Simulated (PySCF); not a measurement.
# BBr3: NMR shieldings, spin-spin couplings, relativistic core levels, part 2 of 2

PySCF 2.14.0. Atoms count from 0. The steps go on from the part before.

## 7. Spin-spin couplings: PBE0/pcJ-1 Br:dyall-v2z, non-relativistic

What the job is given:

```
{"job": {"kind": "hj", "xc": "PBE0", "basis": {"default": "pcJ-1", "Br": "dyall-v2z"}, "rel": "nr", "atoms": [0]}, "charge": 0, "multiplicity": 1}
Br     1.836369    -0.358652    -0.252538
B     -0.041937    -0.081412    -0.269942
Br    -0.751450     1.565244    -0.895210
Br    -1.210138    -1.450749     0.335108
```

With the program's defaults for keys left out, this is: PBE0/pcJ-1 Br:dyall-v2z indirect spin-spin coupling, non-relativistic, Gaussian nuclei, gas phase.

The log of the run:

```text
non-relativistic SCF
coarse grid: 27176 points
cycle   1  E = -7746.4283609982  dE = -6.369e+01  |g| = 3.822e+00  |ddm| = 2.286e+00
cycle   2  E = -7746.4362893871  dE = -7.928e-03  |g| = 1.480e+00  |ddm| = 6.464e-01
cycle   3  E = -7746.4823345670  dE = -4.605e-02  |g| = 6.603e-01  |ddm| = 6.985e-01
cycle   4  E = -7746.5169820285  dE = -3.465e-02  |g| = 1.891e-01  |ddm| = 4.735e-01
cycle   5  E = -7746.5266914120  dE = -9.709e-03  |g| = 2.365e-02  |ddm| = 1.714e-01
cycle   6  E = -7746.5267572424  dE = -6.583e-05  |g| = 3.339e-03  |ddm| = 1.721e-02
cycle   7  E = -7746.5267591572  dE = -1.915e-06  |g| = 8.265e-05  |ddm| = 3.072e-03
final grid: 50432 points
cycle   8  E = -7746.5267581142  dE = -2.430e-08  |g| = 7.391e-05  |ddm| = 3.192e-04
cycle   9  E = -7746.5267581132  dE =  9.622e-10  |g| = 9.624e-05  |ddm| = 1.390e-04
converged SCF energy = -7746.5267581132
two-component SCF
cycle   1  E = -7746.5267581132  dE = -7.747e+03  |FDS-SDF| = 9.624e-05
cycle   2  E = -7746.5267581116  dE =  1.572e-09  |FDS-SDF| = 1.332e-04
cycle   3  E = -7746.5267581152  dE = -3.558e-09  |FDS-SDF| = 4.945e-06
converged, E = -7746.5267581152

Indirect spin-spin couplings
  i        j     bonds      J/Hz   K/1e19 T2/J   anisotropy/Hz
  0  79Br   1  11B    1     -185.28     -191.19       319.9
  0  79Br   2  79Br   2     -154.53     -203.55      -497.6
  0  79Br   3  79Br   2     -154.54     -203.55      -497.0
```

It took 2.5 min on 1 thread of Arm Neoverse V1, shared host; peak memory 0.95 GiB.

## 8. NMR shieldings: PBE0/pcJ-1 Br:dyall-v2z, spin-free

What the job is given:

```
{"job": {"kind": "hnmr", "xc": "PBE0", "basis": {"default": "pcJ-1", "Br": "dyall-v2z"}, "rel": "sf"}, "charge": 0, "multiplicity": 1}
Br     1.836369    -0.358652    -0.252538
B     -0.041937    -0.081412    -0.269942
Br    -0.751450     1.565244    -0.895210
Br    -1.210138    -1.450749     0.335108
```

With the program's defaults for keys left out, this is: PBE0/pcJ-1 Br:dyall-v2z GIAO NMR shielding, spin-free X2C, Gaussian nuclei, gas phase.

The log of the run:

```text
spin-free SCF
coarse grid: 27176 points
cycle   1  E = -7842.9448758841  dE =  2.539e-01  |g| = 4.382e-01  |ddm| = 2.045e+00
cycle   2  E = -7842.8979370146  dE =  4.694e-02  |g| = 5.184e-01  |ddm| = 7.038e-01
cycle   3  E = -7842.9680099433  dE = -7.007e-02  |g| = 1.424e-01  |ddm| = 5.480e-01
cycle   4  E = -7842.9726493553  dE = -4.639e-03  |g| = 2.874e-02  |ddm| = 1.044e-01
cycle   5  E = -7842.9726824042  dE = -3.305e-05  |g| = 3.293e-03  |ddm| = 7.804e-03
cycle   6  E = -7842.9726841305  dE = -1.726e-06  |g| = 9.875e-04  |ddm| = 3.073e-03
final grid: 50432 points
cycle   7  E = -7842.9731340540  dE = -2.154e-07  |g| = 1.495e-03  |ddm| = 1.280e-03
cycle   8  E = -7842.9731339964  dE =  5.759e-08  |g| = 1.409e-03  |ddm| = 1.161e-03
cycle   9  E = -7842.9731341312  dE = -1.348e-07  |g| = 2.737e-04  |ddm| = 7.997e-04
cycle  10  E = -7842.9731341389  dE = -7.665e-09  |g| = 1.708e-04  |ddm| = 3.405e-04
cycle  11  E = -7842.9731341468  dE = -7.953e-09  |g| = 9.492e-06  |ddm| = 1.471e-04
converged SCF energy = -7842.9731341468
check of the scalar solution
cycle   1  E = -7842.9731341469  dE = -7.843e+03  |FDS-SDF| = 9.492e-06
cycle   2  E = -7842.9731341469  dE =  2.001e-11  |FDS-SDF| = 1.146e-05
converged, E = -7842.9731341469

Field gradients (au) and densities at the nuclei (bohr^-3)
atom        Vxx        Vyy        Vzz        centre      nuclear mean
  0 Br    -1.2558    -3.8587     5.1145      40813.761      40754.008
  1 B     -0.1183    -0.1184     0.2367         70.839         70.838
  2 Br    -1.2565    -3.8585     5.1150      40813.761      40754.008
  3 Br    -1.2584    -3.8585     5.1168      40813.762      40754.009
without picture change
  0 Br                           5.2862                     66241.079
  2 Br                           5.2867                     66241.079
  3 Br                           5.2886                     66241.080

Core orbital energies (eV)
atom   shell        mean    spread
  0 Br 1s       -13365.468   0.000
  0 Br 2s        -1754.665   0.000
  0 Br 3s         -247.657   0.000
  0 Br 4s          -23.099   0.000
  0 Br 2p        -1546.421   0.076
  0 Br 3p         -181.277   0.274
  0 Br 3d          -71.367   0.280
  2 Br 1s       -13365.468   0.000
  2 Br 2s        -1754.665   0.000
  2 Br 3s         -247.656   0.000
  2 Br 4s          -23.098   0.000
  2 Br 2p        -1546.420   0.076
  2 Br 3p         -181.276   0.274
  2 Br 3d          -71.366   0.281
  3 Br 1s       -13365.469   0.000
  3 Br 2s        -1754.666   0.000
  3 Br 3s         -247.657   0.000
  3 Br 4s          -23.099   0.000
  3 Br 2p        -1546.421   0.076
  3 Br 3p         -181.277   0.274
  3 Br 3d          -71.367   0.280

Shielding tensors (ppm)
atom      isotropic    diamagn.    paramagn.     s11        s22        s33       span
  0 Br     1891.93     3137.35    -1245.42    1218.02    2159.65    2298.12    1080.10
  1 B        28.20      189.84     -161.65       9.18       9.21      66.20      57.02
  2 Br     1891.90     3137.29    -1245.39    1217.85    2159.43    2298.42    1080.57
  3 Br     1892.60     3137.33    -1244.72    1218.47    2160.36    2298.98    1080.51
```

It took 64 s on 1 thread of Arm Neoverse V1, shared host; peak memory 1.2 GiB.

## 9. Spin-spin couplings: PBE0/pcJ-1 Br:dyall-v2z, spin-free

What the job is given:

```
{"job": {"kind": "hj", "xc": "PBE0", "basis": {"default": "pcJ-1", "Br": "dyall-v2z"}, "rel": "sf", "atoms": [0]}, "charge": 0, "multiplicity": 1}
Br     1.836369    -0.358652    -0.252538
B     -0.041937    -0.081412    -0.269942
Br    -0.751450     1.565244    -0.895210
Br    -1.210138    -1.450749     0.335108
```

Method: PBE0/pcJ-1 Br:dyall-v2z indirect spin-spin coupling, X2C without spin-orbit coupling, Gaussian nuclei, gas phase.

The log of the run:

```text
spin-free SCF
coarse grid: 27176 points
cycle   1  E = -7842.9448758841  dE =  2.539e-01  |g| = 4.382e-01  |ddm| = 2.045e+00
cycle   2  E = -7842.8979370146  dE =  4.694e-02  |g| = 5.184e-01  |ddm| = 7.038e-01
cycle   3  E = -7842.9680099433  dE = -7.007e-02  |g| = 1.424e-01  |ddm| = 5.480e-01
cycle   4  E = -7842.9726493553  dE = -4.639e-03  |g| = 2.874e-02  |ddm| = 1.044e-01
cycle   5  E = -7842.9726824042  dE = -3.305e-05  |g| = 3.293e-03  |ddm| = 7.804e-03
cycle   6  E = -7842.9726841305  dE = -1.726e-06  |g| = 9.875e-04  |ddm| = 3.073e-03
final grid: 50432 points
cycle   7  E = -7842.9731340540  dE = -2.154e-07  |g| = 1.495e-03  |ddm| = 1.280e-03
cycle   8  E = -7842.9731339964  dE =  5.759e-08  |g| = 1.409e-03  |ddm| = 1.161e-03
cycle   9  E = -7842.9731341312  dE = -1.348e-07  |g| = 2.737e-04  |ddm| = 7.997e-04
cycle  10  E = -7842.9731341389  dE = -7.665e-09  |g| = 1.708e-04  |ddm| = 3.405e-04
cycle  11  E = -7842.9731341468  dE = -7.953e-09  |g| = 9.492e-06  |ddm| = 1.471e-04
converged SCF energy = -7842.9731341468
two-component SCF
cycle   1  E = -7842.9731341468  dE = -7.843e+03  |FDS-SDF| = 9.492e-06
cycle   2  E = -7842.9731341468  dE = -1.637e-11  |FDS-SDF| = 1.146e-05
converged, E = -7842.9731341468

Indirect spin-spin couplings
  i        j     bonds      J/Hz   K/1e19 T2/J   anisotropy/Hz
  0  79Br   1  11B    1     -226.74     -233.98       339.2
  0  79Br   2  79Br   2     -188.25     -247.95      -549.3
  0  79Br   3  79Br   2     -188.22     -247.91      -548.7
```

It took 2.7 min on 1 thread of Arm Neoverse V1, shared host; peak memory 1 GiB.

## 10. Shieldings side by side

```
                                              run     Br3     Br2     Br0    B1     time
      step 3, PBE0/pcJ-1 Br:dyall-v2z, spin–orbit  2210.0  2209.3  2209.3  69.3  4.2 min
step 6, PBE0/pcJ-1 Br:dyall-v2z, non-relativistic  1908.3  1907.6  1907.6  29.5     62 s
       step 8, PBE0/pcJ-1 Br:dyall-v2z, spin-free  1892.6  1891.9  1891.9  28.2     64 s
```

## 11. Results

The summary covers parts 1 to 2.

| quantity | value |
| --- | --- |
| point group | D3h |
| rotational constants (main isotopes) | 1.18, 1.18, 0.59 GHz |
| energy from spin-orbit coupling (step 3, PBE0/pcJ-1 Br:dyall-v2z, spin–orbit) | -0.2340 Eh |
| shieldings (step 3, PBE0/pcJ-1 Br:dyall-v2z, spin–orbit) | Br0 2209.3, B1 69.3, Br2 2209.3, Br3 2210.0 ppm |
| surface potential, least and greatest | -0.22 V and 1.04 V |
| energy from spin-orbit coupling (step 4, PBE0/pcJ-1 Br:dyall-v2z, spin–orbit) | -0.2340 Eh |
| largest reduced coupling (step 4, PBE0/pcJ-1 Br:dyall-v2z, spin–orbit) | Br0–Br2: J = -167.0 Hz, K = -220·10¹⁹ T²/J |
| Br0 3d5/2 binding energy (step 5, PBE0/pcJ-1 Br:dyall-v2z, spin–orbit) | 76.5 eV, 3d3/2 77.5 eV |
| energy from spin-orbit coupling (step 5, PBE0/pcJ-1 Br:dyall-v2z, spin–orbit) | -0.2340 Eh |
| shieldings (step 6, PBE0/pcJ-1 Br:dyall-v2z, non-relativistic) | Br0 1907.6, B1 29.5, Br2 1907.6, Br3 1908.3 ppm |
| largest reduced coupling (step 7, PBE0/pcJ-1 Br:dyall-v2z, non-relativistic) | Br0–Br3: J = -154.5 Hz, K = -204·10¹⁹ T²/J |
| shieldings (step 8, PBE0/pcJ-1 Br:dyall-v2z, spin-free) | Br0 1891.9, B1 28.2, Br2 1891.9, Br3 1892.6 ppm |
| largest reduced coupling (step 9, PBE0/pcJ-1 Br:dyall-v2z, spin-free) | Br0–Br2: J = -188.2 Hz, K = -248·10¹⁹ T²/J |

What this shows: Relaxing lowered the energy by 0.033 eV in 6 steps; the close pair that moved most is B1–Br3, from 1.849 to 1.899 Å. No frequency check was run at this level, so the end point may be a saddle. Br3 (with its equivalent atoms) moves most between the runs, by 317 ppm; the labels say what changes from run to run.
